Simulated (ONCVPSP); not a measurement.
# An ONCV potential for As, from input to tests

Task: generate the file, and judge it by its errors in other configurations, its logarithmic derivatives, its ghosts and its cutoff.

Program: ONCVPSP 4.0.1.1 (patched build). Reference atom: LDA (Perdew-Wang 92), scalar-relativistic, spherical and spin-unpolarised. All values are calculated.

## 1. The design

Typed settings, in words:

```
element                 : arsenic (As, Z = 33)
type                    : optimised norm-conserving Vanderbilt (ONCV)
frozen core             : [Ar]
valence charge          : 15
reference configuration : 3d10 4s2 4p3
partial waves           : 4s: rc 1.30 bohr, ncon 4, nbas 7, qcut 4.7 1/bohr, 1 projector; 4p: rc 1.70 bohr, ncon 4, nbas 7, qcut 4.8 1/bohr, 2 projectors, debl 1.2 Ha; 3d: rc 1.20 bohr, ncon 4, nbas 8, qcut 12.9 1/bohr, 2 projectors, debl 3.8 Ha
local potential         : polynomial inside 1.00 bohr (lpopt 3, dvloc0 -1 Ha)
core correction         : polynomial model core, fcfact 0.7
```

The outer shells as boxes (Hund's rule for the drawing; the calculation is spin-unpolarised):

```
[Ar] core
3d [↑↓][↑↓][↑↓][↑↓][↑↓]
4s [↑↓]
4p [↑ ][↑ ][↑ ]
```

An earlier all-electron run gives the scale for the radii.

All-electron outer shells of the reference configuration (LDA (PZ), scalar-relativistic, ld1.x):

```
shell  level (eV)  outermost node (bohr)  outermost maximum (bohr)
   3s     -189.50                   0.25                      0.52
   3p     -133.41                   0.22                      0.52
   3d      -40.89                      –                      0.47
   4s      -14.70                   0.73                      1.61
   4p       -5.35                   0.78                      1.97
```

## 2. The generation run

The input, As.dat:

```
# ATOM AND REFERENCE CONFIGURATION
# atsym  z   nc   nv     iexc    psfile
  As 33.00    5    3  -001012      upf
#
#   n    l    f
    1    0    2.00
    2    0    2.00
    2    1    6.00
    3    0    2.00
    3    1    6.00
    3    2   10.00
    4    0    2.00
    4    1    3.00
#
# PSEUDOPOTENTIAL AND OPTIMIZATION
# lmax
    2
#
#   l,   rc,      ep,       ncon, nbas, qcut
    0    1.30    0.00    4    7    4.70
    1    1.70    0.00    4    7    4.80
    2    1.20    0.00    4    8   12.90
#
# LOCAL POTENTIAL
# lloc, lpopt,  rc(5),   dvloc0
    4    3    1.00   -1.00
#
# VANDERBILT-KLEINMAN-BYLANDER PROJECTORs
# l, nproj, debl
    0    1    1.40
    1    2    1.20
    2    2    3.80
#
# MODEL CORE CHARGE
# icmod, fcfact, rcfact
    1    0.70    0.00
#
# LOG DERIVATIVE ANALYSIS
# epsh1, epsh2, depsh
   -3.00    5.00    0.02
#
# OUTPUT GRID
# rlmax, drl
    6.00    0.01
#
# TEST CONFIGURATIONS
# ncnf
    4
# nvcnf
#   n    l    f
    3
    3    2   10.00
    4    0    2.00
    4    1    2.00
#
    3
    3    2   10.00
    4    0    2.00
    4    1    1.00
#
    3
    3    2   10.00
    4    0    2.00
    4    1    0.00
#
    3
    3    2   10.00
    4    0    0.00
    4    1    5.00
#
```

On the command line:

```bash
$ oncvpsp.x < As.dat > As.out
```

What the program wrote to As.out (without the consistency checks and plot data):

```text
ONCVPSP  (Optimized Norm-Conservinng Vanderbilt PSeudopotential)
scalar-relativistic version 4.0.1.1, modified

#   n    l    f        energy (Ha)
    1    0    2.00    -4.2992226E+02
    2    0    2.00    -5.4548410E+01
    2    1    6.00    -4.7883406E+01
    3    0    2.00    -6.9640222E+00
    3    1    6.00    -4.9029637E+00
    3    2   10.00    -1.5029494E+00
    4    0    2.00    -5.4020248E-01
    4    1    3.00    -1.9630392E-01

Reference configufation results
  iterations    23
  all-electron total energy (Ha)   -2.25775346D+03

Begin loop to  construct optimized pseudo wave functions
and semi-local pseudopoentials for all angular momenta

Calculating optimized projector #   1

 for l=   0

    Fraction of norm inside rc  0.173798
    Optimizing pswf for qcut=   4.70 a_B^-1,  ecut=  11.06 Ha
    Residual kinetic energy error=  4.21D-03 Ha

    Energy error per electron        Cutoff
         Ha          eV             Ha
         0.01000     0.27211        6.90
         0.00100     0.02721       59.23
         0.00010     0.00272       75.28
         0.00001     0.00027      110.33

   Wellstate for l =  1  n =  5
     eigenvalue =   1.0037
     asymptotic potential =   1.5037
     half-point radius =  3.5535

Calculating optimized projector #   1

 for l=   1

    Fraction of norm inside rc  0.215442
    Optimizing pswf for qcut=   4.80 a_B^-1,  ecut=  11.52 Ha
    Residual kinetic energy error=  1.83D-04 Ha

    Energy error per electron        Cutoff
         Ha          eV             Ha
         0.01000     0.27211        2.64
         0.00100     0.02721        8.81
         0.00010     0.00272       12.77
         0.00001     0.00027       36.62

Calculating optimized projector #   2

 for l=   1

    Fraction of norm inside rc  0.189876
    Optimizing pswf for qcut=   4.80 a_B^-1,  ecut=  11.52 Ha
    Residual kinetic energy error=  1.39D-03 Ha

    Energy error per electron        Cutoff
         Ha          eV             Ha
         0.01000     0.27211        4.85
         0.00100     0.02721       19.23
         0.00010     0.00272       64.34
         0.00001     0.00027       74.86

   Wellstate for l =  2  n =  5
     eigenvalue =   2.2971
     asymptotic potential =   2.7971
     half-point radius =  2.9835

Calculating optimized projector #   1

 for l=   2

    Fraction of norm inside rc  0.918665
    Optimizing pswf for qcut=  12.88 a_B^-1,  ecut=  83.00 Ha
    Residual kinetic energy error=  2.04D-05 Ha

    Energy error per electron        Cutoff
         Ha          eV             Ha
         0.01000     0.27211       61.68
         0.00100     0.02721       70.84
         0.00010     0.00272       77.79
         0.00001     0.00027      115.33

Calculating optimized projector #   2

 for l=   2

    Fraction of norm inside rc  0.075805
    Optimizing pswf for qcut=  12.88 a_B^-1,  ecut=  83.00 Ha
    Residual kinetic energy error=  5.54D-05 Ha

    Energy error per electron        Cutoff
         Ha          eV             Ha
         0.01000     0.27211       59.45
         0.00100     0.02721       71.26
         0.00010     0.00272       80.62
         0.00001     0.00027      151.11

Construct Vanderbilt / Kleinmman-Bylander projectors

B matrix Hermiticity error, ll=   1
   1   2    6.5544E-05

  Orthonormal projector coefficients  7.0982E+00  1.8184E+00

B matrix Hermiticity error, ll=   2
   1   2   -5.1922E-04

  Orthonormal projector coefficients -1.6033E+01 -4.8309E+00

Model core correction analysis
  based on d2Exc/dn_idn_j

d2excae - all-electron derivatives

   -3.497038D-02   -5.775439D-03   -2.852377D-03
   -5.775241D-03   -1.264086D-02   -6.745943D-03
   -2.852362D-03   -6.746479D-03   -3.685758D-03

d2excps - pseudofunction derivatives with no core correction

   -5.513794D-02   -6.839779D-03   -3.076122D-03
   -6.839612D-03   -1.374399D-02   -7.406316D-03
   -3.076138D-03   -7.406953D-03   -4.050846D-03

rms 2nd derivative error    6.760335E-03

Polynomial model core charge

d2excps - pseudofunction derivatives with core correction

   -3.618595D-02   -5.543704D-03   -2.547550D-03
   -5.543510D-03   -1.274947D-02   -6.920416D-03
   -2.547533D-03   -6.920953D-03   -3.810164D-03

rms 2nd derivative error    4.544844E-04

Pseudoatom total energy -107.029567

Diagnostic tests using Vanderbilt-Kleinman-Bylander pseudopotentials
  1 or more projectors used as specified by nproj input data

   l    rcore       rmatch      e in        delta e   norm test  slope test

   0   1.3002338   1.3397117  -0.5402025   0.0000019   1.0000067   0.9999941

   1   1.7018865   1.7535594  -0.1963039   0.0000011   1.0000270   1.0000146
   1   1.7018865   1.7535594   1.0036961   0.0000072   1.0001691   1.0001691

   2   1.2029503   1.2394745  -1.5029494  -0.0000098   1.0002193   1.0002429
   2   1.2029503   1.2394745   2.2970506   0.0001034   1.0002451   1.0002451

 Testing for bound ghosts
   n   l    E NL Schr. Eq   E Basis Diag.   E Cutoff

       0                       -1.597717     73.17  WARNING - GHOST(-)
   1   0       -0.540201       -0.508974     73.17

   2   1       -0.196303       -0.174766     76.04

   3   2       -1.502959       -1.502816    238.83

 Testing for highly-localized positive-energy ghosts
       l    <radius>/rc     E Basis Diag.   E Cutoff

       1        0.841060        4.583085     76.04  WARNING - GHOST(+)

Test configuration 0

   n   l     f        eae           eps        diff
   1   0  2.0000 -429.92225657
   2   0  2.0000  -54.54841014
   2   1  6.0000  -47.88340604
   3   0  2.0000   -6.96402218
   3   1  6.0000   -4.90296367
   3   2 10.0000   -1.50294942   -1.50295925   -9.82D-06
   4   0  2.0000   -0.54020248   -0.54020060    1.88D-06
   4   1  3.0000   -0.19630392   -0.19630285    1.07D-06

    Total energies and differences
      AE_ref= -2.25775346D+03  AE_tst= -2.25775346D+03  dif=  0.00D+00
      PS_ref= -1.07029567D+02  PS_tst= -1.07029567D+02  dif= -3.52D-12
      PSP excitation error=  3.52D-12

Test configuration 1

   n   l     f        eae           eps        diff
   1   0  2.0000 -430.28677626
   2   0  2.0000  -54.90982034
   2   1  6.0000  -48.24524438
   3   0  2.0000   -7.32444991
   3   1  6.0000   -5.26332498
   3   2 10.0000   -1.86246290   -1.86130950    1.15D-03
   4   0  2.0000   -0.86744625   -0.86752468   -7.84D-05
   4   1  2.0000   -0.49755423   -0.49762011   -6.59D-05

    Total energies and differences
      AE_ref= -2.25775346D+03  AE_tst= -2.25741097D+03  dif=  3.42D-01
      PS_ref= -1.07029567D+02  PS_tst= -1.06687002D+02  dif=  3.43D-01
      PSP excitation error= -7.55D-05

Test configuration 2

   n   l     f        eae           eps        diff
   1   0  2.0000 -430.72294408
   2   0  2.0000  -55.33952573
   2   1  6.0000  -48.67580423
   3   0  2.0000   -7.75176822
   3   1  6.0000   -5.69045380
   3   2 10.0000   -2.28783193   -2.28460087    3.23D-03
   4   0  2.0000   -1.24119724   -1.24144466   -2.47D-04
   4   1  1.0000   -0.84349485   -0.84374085   -2.46D-04

    Total energies and differences
      AE_ref= -2.25775346D+03  AE_tst= -2.25674370D+03  dif=  1.01D+00
      PS_ref= -1.07029567D+02  PS_tst= -1.06019492D+02  dif=  1.01D+00
      PSP excitation error= -3.19D-04

Test configuration 3

   n   l     f        eae           eps        diff
   1   0  2.0000 -431.21917142
   2   0  2.0000  -55.82539495
   2   1  6.0000  -49.16302037
   3   0  2.0000   -8.23346340
   3   1  6.0000   -6.17179552
   3   2 10.0000   -2.76636308   -2.76011901    6.24D-03
   4   0  2.0000   -1.64859775   -1.64910116   -5.03D-04

    Total energies and differences
      AE_ref= -2.25775346D+03  AE_tst= -2.25571341D+03  dif=  2.04D+00
      PS_ref= -1.07029567D+02  PS_tst= -1.04988639D+02  dif=  2.04D+00
      PSP excitation error= -8.81D-04

Test configuration 4

   n   l     f        eae           eps        diff
   1   0  2.0000 -430.04310338
   2   0  2.0000  -54.66596264
   2   1  6.0000  -48.00051885
   3   0  2.0000   -7.08391394
   3   1  6.0000   -5.02227170
   3   2 10.0000   -1.61938365   -1.62255178   -3.17D-03
   4   1  5.0000   -0.24102221   -0.24099219    3.00D-05

    Total energies and differences
      AE_ref= -2.25775346D+03  AE_tst= -2.25704746D+03  dif=  7.06D-01
      PS_ref= -1.07029567D+02  PS_tst= -1.06323235D+02  dif=  7.06D-01
      PSP excitation error= -3.32D-04
```

It took 3.5 s on 1 thread of Neoverse-V1, shared host.

All-electron and pseudo partial waves u(r) = r·R(r), from the program's wave files:

| r (bohr) | 4p AE | 4p PS |
| --- | --- | --- |
| 0.085 | 0.1642 | 0.0022 |
| 0.170 | 0.0985 | 0.0090 |
| 0.255 | -0.0842 | 0.0205 |
| 0.340 | -0.2253 | 0.0372 |
| 0.425 | -0.2827 | 0.0593 |
| 0.510 | -0.2682 | 0.0867 |
| 0.595 | -0.2056 | 0.1193 |
| 0.680 | -0.1164 | 0.1566 |
| 0.765 | -0.0158 | 0.1982 |
| 0.850 | 0.0862 | 0.2435 |
| 0.935 | 0.1837 | 0.2919 |
| 1.020 | 0.2731 | 0.3424 |
| 1.105 | 0.3528 | 0.3936 |
| 1.190 | 0.4222 | 0.4439 |
| 1.275 | 0.4814 | 0.4916 |
| 1.360 | 0.5308 | 0.5348 |
| 1.445 | 0.5712 | 0.5724 |
| 1.530 | 0.6033 | 0.6035 |
| 1.615 | 0.6280 | 0.6280 |
| 1.700 | 0.6460 | 0.6460 |
| 1.785 | 0.6583 | 0.6582 |
| 1.870 | 0.6654 | 0.6654 |
| 1.955 | 0.6681 | 0.6681 |
| 2.040 | 0.6670 | 0.6670 |
| 2.125 | 0.6626 | 0.6626 |
| 2.210 | 0.6556 | 0.6555 |

Densities times 4π (e/bohr³); a dash where the program caps the true core:

| r (bohr) | pseudo valence | true core | model core |
| --- | --- | --- | --- |
| 0.085 | 0.518 | – | 131.4 |
| 0.255 | 21.04 | 303.1 | 120.3 |
| 0.425 | 59.4 | 81.45 | 84.12 |
| 0.595 | 52.12 | 41.22 | 41.23 |
| 0.765 | 23.09 | 15.08 | 15.08 |
| 0.935 | 8.392 | 4.813 | 4.813 |
| 1.105 | 3.932 | 1.458 | 1.458 |
| 1.275 | 2.383 | 0.4332 | 0.4332 |
| 1.445 | 1.644 | 0.1281 | 0.1281 |
| 1.615 | 1.212 | 0.03795 | 0.03795 |
| 1.785 | 0.9163 | 0.0113 | 0.0113 |
| 1.955 | 0.6967 | 0.00339 | 0.00339 |
| 2.125 | 0.529 | 0.001024 | 0.001024 |

## 3. The configuration tests of the same run

Energies count from the reference configuration 3d10 4s2 4p3; the error is all-electron less pseudo.

```tsv
valence configuration	charge	ΔE all-electron (eV)	error AE − PS (meV)
3d10 4s2 4p2	+1	9.320	-2.1
3d10 4s2 4p1	+2	27.477	-8.7
3d10 4s2 4p0	+3	55.513	-24
3d10 4s0 4p5	0	19.211	-9.0
```

## 4. Logarithmic derivatives

Taken from the files of the generation run. The phase is arctan(r·R′/R) of the radial function R, unwrapped, with energies in Ha. A pole is an energy at which the radial function vanishes at the test radius. The pseudo phase is shifted by a multiple of π to meet the all-electron one at the reference energy. Levels narrower than the energy grid can be missing from the poles. The last column is the largest difference on the grid between −0.5 and +0.5 Ha.

```tsv
channel	radius (bohr)	reference (Ha)	poles AE	poles PS	window around the reference with phases within 0.05 rad (Ha)	largest difference near zero (rad)
s	1.32	-0.54	none	-1.57	above -1.2	0.012
p	1.72	-0.20	2.70	2.65	below 3.6	0.000
d	1.22	-1.50	-0.94	-0.94	the whole range	0.000
```

Phases (rad) along the scan:

| E (Ha) | s AE | s PS | d AE | d PS |
| --- | --- | --- | --- | --- |
| -2.98 | 1.044 | 4.094 | 0.825 | 0.826 |
| -2.54 | 0.960 | 3.990 | 0.505 | 0.506 |
| -2.10 | 0.843 | 3.823 | -0.251 | -0.250 |
| -1.66 | 0.677 | 3.009 | -1.073 | -1.073 |
| -1.22 | 0.438 | 0.503 | -1.443 | -1.443 |
| -0.78 | 0.107 | 0.112 | -1.624 | -1.624 |
| -0.34 | -0.274 | -0.272 | -1.741 | -1.741 |
| 0.10 | -0.615 | -0.605 | -1.837 | -1.837 |
| 0.54 | -0.866 | -0.853 | -1.931 | -1.931 |
| 0.98 | -1.039 | -1.027 | -2.035 | -2.035 |
| 1.42 | -1.160 | -1.151 | -2.166 | -2.166 |
| 1.86 | -1.248 | -1.242 | -2.344 | -2.344 |
| 2.30 | -1.313 | -1.312 | -2.600 | -2.600 |
| 2.74 | -1.365 | -1.367 | -2.956 | -2.956 |
| 3.18 | -1.406 | -1.412 | -3.369 | -3.368 |
| 3.62 | -1.440 | -1.451 | -3.729 | -3.727 |
| 4.06 | -1.470 | -1.484 | -3.986 | -3.984 |
| 4.50 | -1.495 | -1.515 | -4.160 | -4.158 |
| 4.94 | -1.518 | -1.543 | -4.281 | -4.278 |

## 5. Convergence and ghost test

Read off the output, the cutoffs (Ha) at which the residual kinetic energy of the hardest occupied pseudo-wave falls to 1 and 0.1 mHa per electron: 71 Ha and 78 Ha.

The program's own ghost test: GHOST(-) flagged for s at -43.5 eV; GHOST(+) flagged for p at 124.7 eV.

Cutoff (Ha) at which the first wave of each channel reaches a given error (Ha per electron):

| error | s | p | d |
| --- | --- | --- | --- |
| 1.0e-02 | 6.9 | 2.6 | 61.7 |
| 3.2e-03 | 25.1 | 6.4 | 66.9 |
| 1.0e-03 | 59.2 | 8.8 | 70.8 |
| 3.2e-04 | 68.3 | 10.7 | 74.3 |
| 1.0e-04 | 75.3 | 12.8 | 77.8 |
| 3.2e-05 | 93.4 | 21.6 | 82.0 |
| 1.0e-05 | 110.3 | 36.6 | 115.3 |

## 6. What came out

| quantity | value |
| --- | --- |
| cutoffs for 1 and 0.1 mHa per electron, occupied waves | 71 Ha and 78 Ha |
| bound ghosts | s at -43.48 eV |
| GHOST(+) flags | p at 125 eV |
| largest test error (AE − PS) | -24 meV, for 3d10 4s2 4p0 |
| largest phase difference near zero energy, channels read | 0.012 rad |
| rms error of d²Exc/dn², without and with the model core | 6.76 and 0.45 mHa |

**Reading.** It has a bound ghost (s), a state that the atom doesn't have, and that rules the file out. The worst unpolarised test, 3d10 4s2 4p0, is off by 24 meV on 55.5 eV; by total energies transferability rates as good. Atomic tests can pass in spite of a ghost, since they solve only for the levels asked. By its cutoff, 71 Ha for the looser tolerance, it is very hard. At the looser tolerance the 3d wave is the slowest; 4s needs 59 Ha. Near zero energy the phases of the channels with partial waves agree within 0.012 rad. The pseudo curves have a pole with no partner nearby in the atom's: s at -1.57 Ha. The program also flags highly localised states, GHOST(+) (p). These are tests on the free atom; a crystal test is still owed.
